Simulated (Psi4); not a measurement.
# wB97M-V/def2-SVP (core potential, sweep point 5) run of SnH3OF (SMILES [OH][SnH2][F])

Aim: the vertical electron affinity of SnH3OF at wB97M-V/def2-SVP (core potential, sweep point 5), from 2 runs. 

The results are computed with Psi4 1.11.

4 further runs of the same task are left out: 4 set aside as unsound or not needed.

### 1 The structure to begin with

SnH3OF: 6 atoms, total charge 0, spin state singlet. SMILES: `[OH][SnH2][F]`. The shape is that of a PBE0-D4/def2-TZVP optimisation. This is one conformer, not always the lowest.

Bond lengths: O1–Sn2 1.948 Å, Sn2–F3 1.922 Å, O1–H4 0.960 Å, Sn2–H5 1.701 Å, Sn2–H6 1.692 Å. Angles: O1–Sn2–F3 105.3°, O1–Sn2–H5 111.8°, O1–Sn2–H6 106.0°, F3–Sn2–H5 104.3°, F3–Sn2–H6 107.5°, Sn2–O1–H4 114.0°, H5–Sn2–H6 120.8°.

### 2 The energy at wB97M-V/def2-SVP (core potential, sweep point 5)

Input file input.dat:

```
memory 1.6 GB

molecule geom {
  0 1
  O     -1.414400    -0.333000    -0.425000
  Sn     0.302300     0.255900     0.283700
  F      1.409100    -1.315100     0.302100
  H     -1.368600    -0.685700    -1.316700
  H      1.096100     1.317100    -0.782100
  H      0.017500     0.696700     1.891900
  symmetry c1
}

set {
  basis                def2-SVP
  reference            rks
  puream               true
  scf_type             pk
  dft_radial_points    75
  dft_spherical_points 302
}

energy("wb97m-v")
print_variables()
```

The run is started by

```sh
psi4 input.dat output.dat -n 1
```

output.dat (excerpt; [...] marks lines left out):

```text
[...]
    !!!  WARNING: ECP capability is in beta. Please check occupations closely.  !!!
[...]
  Running in c1 symmetry.
[...]
  Nuclear repulsion =  145.590402924990826
[...]
  Multiplicity = 1
[...]
  Nalpha       = 21
  Nbeta        = 21
[...]
    Number of basis functions: 69
[...]
   @RKS iter   1:  -390.73744124066462   -1.91158e+00   1.03546e-02 ADIIS/DIIS
[...]
   @RKS iter   9:  -390.93401827880979   -1.37020e-08   2.04135e-07 DIIS
[...]
    Orbital Energies [Eh]
    ---------------------
    Doubly Occupied:
       1A    -24.847879     2A    -19.335023     3A     -5.287789
       4A     -3.620502     5A     -3.618940     6A     -3.617020
       7A     -1.246699     8A     -1.193043     9A     -1.178527
      10A     -1.176031    11A     -1.175114    12A     -1.151761
      13A     -1.067059    14A     -0.654352    15A     -0.560440
      16A     -0.497482    17A     -0.494480    18A     -0.476220
      19A     -0.440660    20A     -0.426064    21A     -0.407054
[...]
  @RKS Final Energy:  -390.93401827880979
   => Energetics <=
    Nuclear Repulsion Energy =            145.5904029249908262
    One-Electron Energy =                -911.5512871915373125
    Two-Electron Energy =                 402.0518403581568805
    DFT Exchange-Correlation Energy =     -27.1908384606952325
    Empirical Dispersion Energy =           0.0000000000000000
    VV10 Nonlocal Energy =                  0.1658640902750581
    Total Energy =                       -390.9340182788097877
[...]
 Multipole Moments:
 ------------------------------------------------------------------------------------
     Multipole            Electronic (a.u.)      Nuclear  (a.u.)        Total (a.u.)
 ------------------------------------------------------------------------------------
 L = 1.  Multiply by 2.5417464519 to convert [e a0] to [Debye]
 Dipole X            :          5.5048541           -5.5037722            0.0010819
 Dipole Y            :         15.9903052          -15.1119238            0.8783814
 Dipole Z            :          6.0484934           -6.3430160           -0.2945227
 Magnitude           :                                                    0.9264441
[...]
```

Run time: 35 s. Hardware: 1 thread of AMD EPYC 9R45 (Zen 5), shared host; peak memory 0.8 GiB.

### 3 The doublet anion, same level

Input file input.inp:

```
memory 1.6 GB

molecule m {
  -1 2
  O     -1.414400    -0.333000    -0.425000
  Sn     0.302300     0.255900     0.283700
  F      1.409100    -1.315100     0.302100
  H     -1.368600    -0.685700    -1.316700
  H      1.096100     1.317100    -0.782100
  H      0.017500     0.696700     1.891900
  units angstrom
  symmetry c1
}

set {
  basis                def2-SVP
  reference            uks
  puream               true
  scf_type             pk
  dft_radial_points    75
  dft_spherical_points 302
  maxiter              150
}

energy("wb97m-v")
```

The run is started by

```sh
psi4 -n 1 input.inp input.out
```

input.out (excerpt; [...] marks lines left out):

```text
[...]
    !!!  WARNING: ECP capability is in beta. Please check occupations closely.  !!!
[...]
  Running in c1 symmetry.
[...]
  Nuclear repulsion =  145.590402924990826
[...]
  Multiplicity = 2
[...]
  Nalpha       = 22
  Nbeta        = 21
[...]
    Number of basis functions: 69
[...]
   @UKS iter   1:  -390.58408197541183   -1.75822e+00   1.19205e-02 ADIIS/DIIS
[...]
   @UKS iter  29:  -390.86206052299980   -3.29823e-08   1.81936e-07 DIIS
[...]
   @S^2 Observed:                7.516877051E-01
[...]
    Orbital Energies [Eh]
    ---------------------
    Alpha Occupied:
       1A    -24.641864     2A    -19.083854     3A     -5.042677
       4A     -3.374896     5A     -3.373092     6A     -3.372602
       7A     -1.034038     8A     -0.947697     9A     -0.935614
      10A     -0.931601    11A     -0.930201    12A     -0.917544
      13A     -0.828031    14A     -0.430014    15A     -0.334482
      16A     -0.291922    17A     -0.291584    18A     -0.269977
      19A     -0.227596    20A     -0.203704    21A     -0.174934
      22A      0.075364
    Alpha Virtual:
      23A      0.263662    24A      0.281195    25A      0.344176
[...]
  @UKS Final Energy:  -390.86206052299980
   => Energetics <=
    Nuclear Repulsion Energy =            145.5904029249908262
    One-Electron Energy =                -921.1922919777716743
    Two-Electron Energy =                 411.8796649598712065
    DFT Exchange-Correlation Energy =     -27.3073486350122820
    Empirical Dispersion Energy =           0.0000000000000000
    VV10 Nonlocal Energy =                  0.1675122049220785
    Total Energy =                       -390.8620605229997977
[...]
 Multipole Moments:
 ------------------------------------------------------------------------------------
     Multipole            Electronic (a.u.)      Nuclear  (a.u.)        Total (a.u.)
 ------------------------------------------------------------------------------------
 L = 1.  Multiply by 2.5417464519 to convert [e a0] to [Debye]
 Dipole X            :          6.0800951           -5.5037722            0.5763228
 Dipole Y            :         15.4963256          -15.1119238            0.3844018
 Dipole Z            :          6.5254759           -6.3430160            0.1824599
 Magnitude           :                                                    0.7163828
[...]
```

Wall time 1.8 min (1 thread of AMD EPYC 9R45 (Zen 5), shared host); peak memory 0.8 GiB.

### 4 Outcome

Level: wB97M-V/def2-SVP (core potential, sweep point 5).

| quantity | value |
| --- | --- |
| singlet SnH3OF: total energy | -390.93402 Eh |
| singlet SnH3OF: dipole moment | 2.35 D |
| singlet SnH3OF: HOMO energy | -11.08 eV |
| singlet SnH3OF: LUMO energy | 1.73 eV |
| singlet SnH3OF: HOMO–LUMO gap | 12.81 eV |
| doublet anion: total energy | -390.86206 Eh |
| doublet anion: HOMO energy (highest over α and β) | 2.05 eV |
| doublet anion: LUMO energy (lowest over α and β) | 7.16 eV |
| doublet anion: ⟨S²⟩ | 0.752 |
| vertical electron affinity (to the doublet anion) | -1.958 eV |

What this shows: The anion lies 1.96 eV (45 kcal/mol) above the neutral: the electron isn't bound at this level, and such a value depends on the basis. Without diffuse functions anions come out too high. The HOMO (doublet anion) lies at positive energy, 2.05 eV; only total energies tell whether the electron is bound.
